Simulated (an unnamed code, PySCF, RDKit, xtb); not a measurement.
**Isomers of C2H8N2Sn, a sample narrowed down**

A sample of isomers of C2H8N2Sn is drawn. Aim: find which of them has the lowest free energy at 298.15 K, then its properties. The sample is small against all isomers, and the most stable one of this formula need not be in it.

Plan: many cheap relaxations first (GFN2-xTB), then density-functional screening, relaxation at PBE0-D4/def2-SVP, vibrations (at GFN2-xTB) and a final energy. The numbers are computed, not measured.

3 further runs of the same task are left out: 3 set aside as unsound or not needed.

### Step 1. Possible bonding patterns

Isomers were drawn by moving bonds and hydrogen atoms under normal valences; this is a sample, not all of them. O–O, O–halogen and N–halogen bonds and N–N–N chains are not drawn. That gives 12 candidates.

| label | SMILES | spin |
| --- | --- | --- |
| c159 | CN(C)[NH][SnH] | singlet |
| c217 | C[N]([SnH])CN | singlet |
| c339 | CCN[NH][SnH] | singlet |
| c374 | [CH3][Sn][NH]CN | singlet |
| c377 | CC[NH][Sn][NH2] | singlet |
| c453 | NCN[CH2][SnH] | singlet |
| c465 | NCC[NH][SnH] | singlet |
| c556 | C[N](C)[Sn][NH2] | singlet |
| c691 | NC[C@H](N)[SnH] | singlet |
| c757 | CN[NH][Sn][CH3] | singlet |
| c831 | CN[CH2][Sn][NH2] | singlet |
| c984 | C[NH][Sn][CH2]N | singlet |

Candidates are built by distance geometry, with a force field where one applies, in up to four conformers (letters a to d).

### Step 2. Cheap relaxation of all starts

All 73 starts are relaxed the same way. One of them, c517b (drawn by moving bonds of c465c, generation 1, embedded by distance geometry and UFF), in full:

File start.xyz:

```xyz
13
c517b
C     -1.818201    -0.265187    -0.057132
C     -1.467321     1.224373    -0.276907
N     -0.958152    -1.157595    -2.077409
N     -2.126349    -0.955676    -1.288958
Sn    -3.244581     2.401692    -0.861330
H     -1.235501    -1.445436    -3.054937
H     -0.440364    -1.896824    -1.682406
H     -2.881337    -0.462000    -1.882114
H     -1.005676    -0.691972     0.424330
H     -2.715744    -0.302820     0.623403
H     -0.742773     1.354053    -1.157899
H     -1.055996     1.680569     0.628674
H     -3.832325     1.868881    -2.403324
```

Run with:

```
xtb start.xyz --gfn 2 --opt
```

Output, cut to the lines that bear on the results:

```text
* xtb version 6.7.1
[...]
          :  # basis functions                  34          :
[...]
          :  # electrons                        30          :
[...]
          :  Hamiltonian                  GFN2-xTB          :
[...]
          :  net charge                          0          :
          :  unpaired electrons                  0          :
[...]
   *** convergence criteria satisfied after 19 iterations ***
[...]
   *** GEOMETRY OPTIMIZATION CONVERGED AFTER 48 ITERATIONS ***
[...]
   *** convergence criteria satisfied after 3 iterations ***
[...]
         ::                     SUMMARY                     ::
         :::::::::::::::::::::::::::::::::::::::::::::::::::::
         :: total energy             -16.275460784323 Eh    ::
         :: gradient norm              0.000722731438 Eh/a0 ::
         :: HOMO-LUMO gap              3.837104193825 eV    ::
         ::.................................................::
         :: SCC energy               -16.426864410245 Eh    ::
         :: -> isotropic ES            0.017065843048 Eh    ::
         :: -> anisotropic ES          0.006266168554 Eh    ::
         :: -> anisotropic XC          0.014561323124 Eh    ::
         :: -> dispersion             -0.009291741119 Eh    ::
         :: repulsion energy           0.151403625922 Eh    ::
         :: add. restraining           0.000000000000 Eh    ::
         :: total charge               0.000000000000 e     ::
         :::::::::::::::::::::::::::::::::::::::::::::::::::::
[...]
        15        2.0000           -0.3569355              -9.7127 (HOMO)
        16                         -0.2159246              -5.8756 (LUMO)
[...]
          | TOTAL ENERGY              -16.275460784323 Eh   |
          | GRADIENT NORM               0.000722731438 Eh/α |
          | HOMO-LUMO GAP               3.837104193825 eV   |
           -------------------------------------------------
[...]
```

### Step 3. The minima found

73 of the 73 relaxations converged; 11 ended on a minimum already found. 62 distinct structures remain, the lowest 22 here:

| label | start | SMILES after | spin | energy (kcal/mol) | note |
| --- | --- | --- | --- | --- | --- |
| c377c | drawn | CC[NH][Sn][NH2] | singlet | 0.0 |  |
| c377b | drawn | CC[NH][Sn][NH2] | singlet | 0.2 |  |
| c377d | drawn | CC[NH][Sn][NH2] | singlet | 2.7 |  |
| c556d | drawn | C[N](C)[Sn][NH2] | singlet | 2.8 |  |
| c882a | drawn | CC(N)[NH][SnH] | singlet | 4.7 |  |
| c465c | drawn | NCC[NH][SnH] | singlet | 6.1 |  |
| c217c | drawn | C[N]([SnH])CN | singlet | 6.2 |  |
| c945b | drawn | CNC[NH][SnH] | singlet | 6.4 |  |
| c882b | drawn | CC(N)[NH][SnH] | singlet | 6.4 |  |
| c465a | drawn | [CH2]1[CH2][NH2][SnH][NH]1 ‡ | singlet | 6.7 | bonds changed |
| c059b | drawn | C[NH][Sn][NH]C | singlet | 7.2 |  |
| c059a | drawn | C[NH][Sn][NH]C | singlet | 8.0 |  |
| c945a | drawn | CNC[NH][SnH] | singlet | 9.0 |  |
| c217d | drawn | C[N]([SnH])CN | singlet | 9.6 |  |
| c217a | drawn | [CH3][N]1[CH2][NH2][SnH]1 ‡ | singlet | 11.1 | bonds changed |
| c465d | drawn | NCC[NH][SnH] | singlet | 12.5 |  |
| c465b | drawn | NCC[NH][SnH] | singlet | 13.7 |  |
| c453d | drawn | [CH2]1[NH][CH2][SnH][NH2]1 ‡ | singlet | 17.8 | bonds changed |
| c159a | drawn | CN(C)[NH][SnH] | singlet | 17.8 |  |
| c875a | drawn | NC[CH2][Sn][NH2] | singlet | 18.5 |  |
| c159b | drawn | CN(C)[NH][SnH] | singlet | 19.4 |  |
| c339c | drawn | CCN[NH][SnH] | singlet | 20.7 |  |

‡ marks the bonded skeleton alone, with all bonds drawn single: no Lewis structure was assigned that passes a check against the bond lengths.

### Step 4. Single points on the low minima

A choice of the minima (the low ones first, few conformers of a pattern, up to a cap) and the lowest that fell apart get a single point at r2SCAN-D4/def2-SVP on the tight-binding geometry, and one at HF/STO-3G for comparison. The lowest singlets are also tried as triplets at the same geometry (label ending in t). Within 30 kcal/mol but not screened, among others: c377d, c059a, c945a, c217d, c217a, c465d, c465b, c453d, c159a, c875a and 23 more. The first, c556d:

File input.yaml:

```yaml
crystal:
  periodic: [false, false, false]
  atoms:
    - symbol: C
      position_ang: [-0.712098, -1.588368, 0.324729]
    - symbol: C
      position_ang: [1.032586, -0.747035, -1.034919]
    - symbol: N
      position_ang: [-0.281459, -0.486777, -0.507986]
    - symbol: N
      position_ang: [-0.283820, 2.263995, -1.962366]
    - symbol: Sn
      position_ang: [-1.512820, 1.152988, -0.774304]
    - symbol: H
      position_ang: [-0.028847, -1.730649, 1.169836]
    - symbol: H
      position_ang: [-1.711441, -1.395263, 0.718137]
    - symbol: H
      position_ang: [-0.739025, -2.523298, -0.246455]
    - symbol: H
      position_ang: [1.344181, 0.079797, -1.666063]
    - symbol: H
      position_ang: [1.763487, -0.866279, -0.226812]
    - symbol: H
      position_ang: [1.039232, -1.665548, -1.633088]
    - symbol: H
      position_ang: [-0.534289, 3.172083, -2.325608]
    - symbol: H
      position_ang: [0.647683, 2.048957, -2.287423]
basis:
  gaussian:
    orbitals: def2-SVP
hamiltonian:
  xc: {name: r2SCAN}
  dispersion: d4
scf:
  lower_state_search: off
output: {orbitals: {seedname: orbitals}}
```

Run with:

```
dft run input.yaml --threads 2 --pin off --max-ram 5220MiB --events-out events.jsonl --progress --plain --runs-dir runs
```

Output, cut to the lines that bear on the results:

```text
Warning: RAYON_NUM_THREADS=2 ignored (pool sized by the plan → 2); use --threads N
Functional definition: r2SCAN
  name "r2SCAN"
[...]
1415 factors; their error is unknown
[...]
mean field -11011.30203584 eV, -404.6578860884 hartree, gradient 5.7e-6 eV, S^2 0.000000; 0 other end points of the search recorded, 0 dependent functions left out
reference -11011.30204724 eV, -404.6578865074 hartree; 28, 28 occupied and 94, 94 virtual orbitals, 1415 factors
Total energy: -11011.37754185 eV, -404.6606608833 hartree
Checks for a lower state left out: stability, starts, cluster_reference, orbital_swaps, neighbouring_geometries, increment
```

Run time: 3.6 s. Hardware: 2 threads of Arm Neoverse V1, shared host; peak memory 0.15 GiB.

Relative energies in kcal/mol, each column from its lowest structure that stays in one piece:

| label | SMILES | spin | GFN2-xTB | HF/STO-3G | r2SCAN-D4/def2-SVP |
| --- | --- | --- | --- | --- | --- |
| c377c | CC[NH][Sn][NH2] | singlet | 0.0 | 1.8 | 0.0 |
| c377b | CC[NH][Sn][NH2] | singlet | 0.2 | 0.0 | 0.0 |
| c556d | C[N](C)[Sn][NH2] | singlet | 2.8 | 5.9 | 6.7 |
| c059b | C[NH][Sn][NH]C | singlet | 7.2 | 5.4 | 9.9 |
| c465a | [CH2]1[CH2][NH2][SnH][NH]1 ‡ | singlet | 6.7 | 20.0 | 15.4 |
| c882b | CC(N)[NH][SnH] | singlet | 6.4 | 29.8 | 17.0 |
| c882a | CC(N)[NH][SnH] | singlet | 4.7 | 33.7 | 17.1 |
| c465c | NCC[NH][SnH] | singlet | 6.1 | 45.4 | 26.7 |
| c217c | C[N]([SnH])CN | singlet | 6.2 | 39.6 | 27.7 |
| c945b | CNC[NH][SnH] | singlet | 6.4 | 37.6 | 28.6 |
| c377ct | CC[NH][Sn][NH2] | triplet | – | – | 72.8 |
| c556dt | C[N](C)[Sn][NH2] | triplet | – | – | 73.0 |

‡ marks the bonded skeleton alone, with all bonds drawn single: no Lewis structure was assigned that passes a check against the bond lengths.

Measured from c377c, GFN2-xTB misplaces c945b by 22 kcal/mol against r2SCAN-D4/def2-SVP, so minima dropped on its energies alone could hide the lowest isomer.

### Step 5. Third filter: density-functional geometries

4 candidates are relaxed at PBE0-D4/def2-SVP (chosen among the lowest in one piece). The first, c556d:

File input.yaml:

```yaml
crystal:
  periodic: [false, false, false]
  atoms:
    - {symbol: C, position_ang: [-0.712098, -1.588368, 0.324729]}
    - {symbol: C, position_ang: [1.032586, -0.747035, -1.034919]}
    - {symbol: "N", position_ang: [-0.281459, -0.486777, -0.507986]}
    - {symbol: N, position_ang: [-0.283820, 2.263995, -1.962366]}
    - {symbol: Sn, position_ang: [-1.512820, 1.152988, -0.774304]}
    - {symbol: H, position_ang: [-0.028847, -1.730649, 1.169836]}
    - {symbol: H, position_ang: [-1.711441, -1.395263, 0.718137]}
    - {symbol: H, position_ang: [-0.739025, -2.523298, -0.246455]}
    - {symbol: H, position_ang: [1.344181, 0.079797, -1.666063]}
    - {symbol: H, position_ang: [1.763487, -0.866279, -0.226812]}
    - {symbol: H, position_ang: [1.039232, -1.665548, -1.633088]}
    - {symbol: H, position_ang: [-0.534289, 3.172083, -2.325608]}
    - {symbol: H, position_ang: [0.647683, 2.048957, -2.287423]}
basis:
  gaussian:
    orbitals: def2-SVP
hamiltonian:
  xc: pbe0
  dispersion: d4
relax:
  f_tol: 0.006
scf:
  lower_state_search: off
```

Run with:

```
dft run input.yaml --threads 2 --pin off --max-ram 5220MiB --events-out events.jsonl --progress --plain --runs-dir runs
```

Output:

```text
Warning: RAYON_NUM_THREADS=2 ignored (pool sized by the plan → 2); use --threads N
The last accepted step is kept in runs//last_step.txt (removed where the run ends without a failure and the disk answers)
Functional definition: PBE0
  name "PBE0"
  parameter a = 0.25
  parameter kappa = 0.804
  parameter beta = 0.06672455060314922
  exchange = (1 - a)*pbe_x(kappa = kappa, mu = beta*pi^2/3) + a*exact_x
  correlation = pbe_c(beta = beta)
these checks for a lower state are left out or cut short: stability, starts, cluster_reference, orbital_swaps, neighbouring_geometries, increment
1467 factors; integrals over basis functions are off by at most 3.6e-4 eV
mean field evaluation 1: about -10992.8114 eV, gradient 7.6e1 eV
mean field evaluation 2: about -10957.6849 eV, gradient 1.3e2 eV
mean field evaluation 4: about -11005.9632 eV, gradient 1.1e1 eV
mean field evaluation 8: about -11006.2570 eV, gradient 2.4e-1 eV
mean field evaluation 16: about -11006.2571 eV, gradient 1.1e-5 eV
mean field -11006.25714075 eV, -404.4724896134 hartree, gradient 3.4e-6 eV, S^2 0.000000; 0 other end points of the search recorded, 0 dependent functions left out
the calculation of the forces begins
reference -11006.25716914 eV, -404.4724906570 hartree; 28, 28 occupied and 94, 94 virtual orbitals, 1467 factors
relax step   1: F+E_penalty+E_count = -11006.51723399 eV  Δ(F+E_penalty+E_count) = +0.000e0 eV  max|allowed force component| = 8.031e-1 eV/Å  Δτ_max = 0.0000 Å  (16 SCF iters, accepted)
these checks for a lower state are left out or cut short: stability, starts, cluster_reference, orbital_swaps, neighbouring_geometries, increment
1467 factors; integrals over basis functions are off by at most 5.1e-4 eV
mean field -11006.29554699 eV, -404.4739010168 hartree, gradient 2.7e-6 eV, S^2 0.000000; 0 other end points of the search recorded, 0 dependent functions left out
the calculation of the forces begins
reference -11006.29557533 eV, -404.4739020584 hartree; 28, 28 occupied and 94, 94 virtual orbitals, 1467 factors
relax step   2: F+E_penalty+E_count = -11006.55889131 eV  Δ(F+E_penalty+E_count) = -4.166e-2 eV  max|allowed force component| = 4.254e-1 eV/Å  Δτ_max = 0.1435 Å  (20 SCF iters, accepted)
these checks for a lower state are left out or cut short: stability, starts, cluster_reference, orbital_swaps, neighbouring_geometries, increment
1467 factors; integrals over basis functions are off by at most 3.7e-4 eV
mean field evaluation 32: about -11006.3077 eV, gradient 1.2e-6 eV
mean field -11006.30768586 eV, -404.4743471120 hartree, gradient 1.6e-6 eV, S^2 0.000000; 0 other end points of the search recorded, 0 dependent functions left out
the calculation of the forces begins
reference -11006.30771420 eV, -404.4743481536 hartree; 28, 28 occupied and 94, 94 virtual orbitals, 1467 factors
relax step   3: F+E_penalty+E_count = -11006.56974670 eV  Δ(F+E_penalty+E_count) = -1.086e-2 eV  max|allowed force component| = 1.806e-1 eV/Å  Δτ_max = 0.0491 Å  (22 SCF iters, accepted)
[... from here on, the SCF cycles and remarks between the steps are left out ...]
relax step   4: F+E_penalty+E_count = -11006.56757895 eV  Δ(F+E_penalty+E_count) = +2.168e-3 eV  max|allowed force component| = 2.303e-1 eV/Å  Δτ_max = 0.0348 Å  (21 SCF iters, rejected (line search))
relax step   5: F+E_penalty+E_count = -11006.57151745 eV  Δ(F+E_penalty+E_count) = -1.771e-3 eV  max|allowed force component| = 1.538e-2 eV/Å  Δτ_max = 0.0165 Å  (22 SCF iters, accepted)
relax step   6: F+E_penalty+E_count = -11006.57154439 eV  Δ(F+E_penalty+E_count) = -2.695e-5 eV  max|allowed force component| = 1.915e-2 eV/Å  Δτ_max = 0.0256 Å  (21 SCF iters, accepted)
relax step   7: F+E_penalty+E_count = -11006.57183420 eV  Δ(F+E_penalty+E_count) = -2.898e-4 eV  max|allowed force component| = 1.587e-2 eV/Å  Δτ_max = 0.0185 Å  (14 SCF iters, accepted)
relax step   8: F+E_penalty+E_count = -11006.56735103 eV  Δ(F+E_penalty+E_count) = +4.483e-3 eV  max|allowed force component| = 6.136e-1 eV/Å  Δτ_max = 0.1739 Å  (20 SCF iters, rejected (line search))
relax step   9: F+E_penalty+E_count = -11006.57252446 eV  Δ(F+E_penalty+E_count) = -6.903e-4 eV  max|allowed force component| = 2.366e-2 eV/Å  Δτ_max = 0.0563 Å  (20 SCF iters, accepted)
relax step  10: F+E_penalty+E_count = -11006.57346006 eV  Δ(F+E_penalty+E_count) = -9.356e-4 eV  max|allowed force component| = 1.282e-1 eV/Å  Δτ_max = 0.0979 Å  (20 SCF iters, accepted)
relax step  11: F+E_penalty+E_count = -11006.57440100 eV  Δ(F+E_penalty+E_count) = -9.409e-4 eV  max|allowed force component| = 7.646e-2 eV/Å  Δτ_max = 0.0246 Å  (22 SCF iters, accepted)
relax step  12: F+E_penalty+E_count = -11006.57496727 eV  Δ(F+E_penalty+E_count) = -5.663e-4 eV  max|allowed force component| = 1.558e-2 eV/Å  Δτ_max = 0.0313 Å  (21 SCF iters, accepted)
relax step  13: F+E_penalty+E_count = -11006.57511264 eV  Δ(F+E_penalty+E_count) = -1.454e-4 eV  max|allowed force component| = 4.883e-2 eV/Å  Δτ_max = 0.0479 Å  (21 SCF iters, accepted)
relax step  14: F+E_penalty+E_count = -11006.57507425 eV  Δ(F+E_penalty+E_count) = +3.839e-5 eV  max|allowed force component| = 3.810e-2 eV/Å  Δτ_max = 0.0143 Å  (15 SCF iters, rejected (line search))
relax step  15: F+E_penalty+E_count = -11006.57522598 eV  Δ(F+E_penalty+E_count) = -1.133e-4 eV  max|allowed force component| = 8.229e-3 eV/Å  Δτ_max = 0.0070 Å  (15 SCF iters, accepted)
these checks for a lower state are left out or cut short: stability, starts, cluster_reference, orbital_swaps, neighbouring_geometries, increment
1467 factors; integrals over basis functions are off by at most 4.0e-4 eV
mean field -11006.31223623 eV, -404.4745143350 hartree, gradient 2.8e-6 eV, S^2 0.000000; 0 other end points of the search recorded, 0 dependent functions left out
the calculation of the forces begins
reference -11006.31226444 eV, -404.4745153718 hartree; 28, 28 occupied and 94, 94 virtual orbitals, 1467 factors
relax step  16: F+E_penalty+E_count = -11006.57523334 eV  Δ(F+E_penalty+E_count) = -7.359e-6 eV  max|allowed force component| = 2.442e-3 eV/Å  Δτ_max = 0.0037 Å  (14 SCF iters, accepted)
Total energy: -11006.57526155 eV, -404.4841803374 hartree
Atom 0 at    -0.722546    -1.572557     0.330476 Å, force    -0.000566     0.001669     0.001028 eV/Å
Atom 1 at     0.989736    -0.705004    -1.110210 Å, force    -0.000308     0.000693    -0.001251 eV/Å
Atom 2 at    -0.315708    -0.513077    -0.549945 Å, force     0.002248    -0.002442     0.001007 eV/Å
Atom 3 at    -0.223129     2.204169    -1.904549 Å, force     0.001111     0.000652    -0.000064 eV/Å
Atom 4 at    -1.563576     1.098555    -0.840117 Å, force    -0.001149    -0.000178    -0.000018 eV/Å
Atom 5 at    -0.056134    -1.674428     1.212596 Å, force     0.000196    -0.000260    -0.000347 eV/Å
Atom 6 at    -1.741778    -1.396877     0.714697 Å, force    -0.000286    -0.000445    -0.000088 eV/Å
Atom 7 at    -0.727547    -2.559439    -0.177346 Å, force    -0.000234     0.000474    -0.000515 eV/Å
Atom 8 at     1.192538     0.026724    -1.906491 Å, force     0.000058     0.000229    -0.000051 eV/Å
Atom 9 at     1.801087    -0.620499    -0.356556 Å, force    -0.000587    -0.000138     0.000477 eV/Å
Atom 10 at     1.088337    -1.710681    -1.568158 Å, force    -0.000003     0.000231     0.000098 eV/Å
Atom 11 at    -0.470241     3.106813    -2.296224 Å, force    -0.000200    -0.000212     0.000014 eV/Å
Atom 12 at     0.772330     2.030904    -2.000494 Å, force    -0.000279    -0.000273    -0.000289 eV/Å
Dipole moment:     0.123410     0.073946    -0.037038 e Å
Checks for a lower state left out: stability, starts, cluster_reference, orbital_swaps, neighbouring_geometries, increment
```

It took 62 s on 2 threads of Arm Neoverse V1, shared host; peak memory 0.28 GiB.

Energy change by step (eV): 0.0000, -0.0417, -0.0525, -0.0503, -0.0543, -0.0543, -0.0546, -0.0501, -0.0553, -0.0562, -0.0572, -0.0577, -0.0579, -0.0578, -0.0580, -0.0580.

After the run. Bond lengths: C1–N3 1.436 Å, C2–N3 1.433 Å, N3–Sn5 2.059 Å, N4–Sn5 2.038 Å, C1–H6 1.110 Å, C1–H7 1.103 Å, C1–H8 1.110 Å, C2–H9 1.100 Å, C2–H10 1.111 Å, C2–H11 1.109 Å, N4–H12 1.015 Å, N4–H13 1.015 Å. Some angles: C1–N3–C2 113.5°, C1–N3–Sn5 119.5°, C2–N3–Sn5 127.0°, N3–Sn5–N4 95.7°, N3–C1–H6 112.6°, N3–C1–H7 111.0°, N3–C1–H8 112.1°, N3–C2–H9 111.2°, N3–C2–H10 112.9°, N3–C2–H11 111.3°.

### Step 6. Ranking at PBE0-D4/def2-SVP

| label | spin | r2SCAN-D4/def2-SVP (kcal/mol) | PBE0-D4/def2-SVP, relaxed (kcal/mol) | time |
| --- | --- | --- | --- | --- |
| c377c | singlet | 0.0 | 0.0 | 54 s |
| c377b | singlet | 0.0 | 0.4 | 48 s |
| c556d | singlet | 6.7 | 6.9 | 62 s |
| c059b | singlet | 9.9 | 9.4 | 52 s |

c377c: Bond lengths: C1–C2 1.525 Å, C2–N3 1.441 Å, N3–Sn5 2.047 Å, N4–Sn5 2.036 Å, C1–H6 1.101 Å, C1–H7 1.102 Å, C1–H8 1.102 Å, C2–H9 1.107 Å, C2–H10 1.105 Å, N3–H11 1.016 Å, N4–H12 1.014 Å, N4–H13 1.015 Å. Some angles: C1–C2–N3 114.3°, C2–N3–Sn5 129.7°, N3–Sn5–N4 94.2°, C1–C2–H9 109.2°, C1–C2–H10 109.1°, N3–C2–H9 110.1°, N3–C2–H10 108.9°, C2–C1–H6 110.5°, C2–C1–H7 111.6°, C2–C1–H8 110.8°.

c377b: Bond lengths: C1–C2 1.524 Å, C2–N3 1.440 Å, N3–Sn5 2.044 Å, N4–Sn5 2.036 Å, C1–H6 1.102 Å, C1–H7 1.103 Å, C1–H8 1.101 Å, C2–H9 1.109 Å, C2–H10 1.106 Å, N3–H11 1.017 Å, N4–H12 1.014 Å, N4–H13 1.015 Å. Some angles: C1–C2–N3 113.9°, C2–N3–Sn5 126.3°, N3–Sn5–N4 93.8°, C1–C2–H9 108.9°, C1–C2–H10 108.9°, N3–C2–H9 111.2°, N3–C2–H10 108.5°, C2–C1–H6 111.5°, C2–C1–H7 110.9°, C2–C1–H8 110.6°.

c556d: Bond lengths: C1–N3 1.436 Å, C2–N3 1.433 Å, N3–Sn5 2.059 Å, N4–Sn5 2.038 Å, C1–H6 1.110 Å, C1–H7 1.103 Å, C1–H8 1.110 Å, C2–H9 1.100 Å, C2–H10 1.111 Å, C2–H11 1.109 Å, N4–H12 1.015 Å, N4–H13 1.015 Å. Some angles: C1–N3–C2 113.5°, C1–N3–Sn5 119.5°, C2–N3–Sn5 127.0°, N3–Sn5–N4 95.7°, N3–C1–H6 112.6°, N3–C1–H7 111.0°, N3–C1–H8 112.1°, N3–C2–H9 111.2°, N3–C2–H10 112.9°, N3–C2–H11 111.3°.

c059b: Bond lengths: C1–N3 1.438 Å, C2–N4 1.437 Å, N3–Sn5 2.044 Å, N4–Sn5 2.047 Å, C1–H6 1.108 Å, C1–H7 1.103 Å, C1–H8 1.108 Å, N3–H9 1.015 Å, N4–H10 1.015 Å, C2–H11 1.105 Å, C2–H12 1.103 Å, C2–H13 1.109 Å. Some angles: C1–N3–Sn5 126.2°, C2–N4–Sn5 131.0°, N3–Sn5–N4 94.5°, C1–N3–H9 113.2°, Sn5–N3–H9 120.6°, N3–C1–H6 113.3°, N3–C1–H7 110.3°, N3–C1–H8 113.2°, C2–N4–H10 112.9°, Sn5–N4–H10 116.0°.

(Part 1 of 2 ends here.)
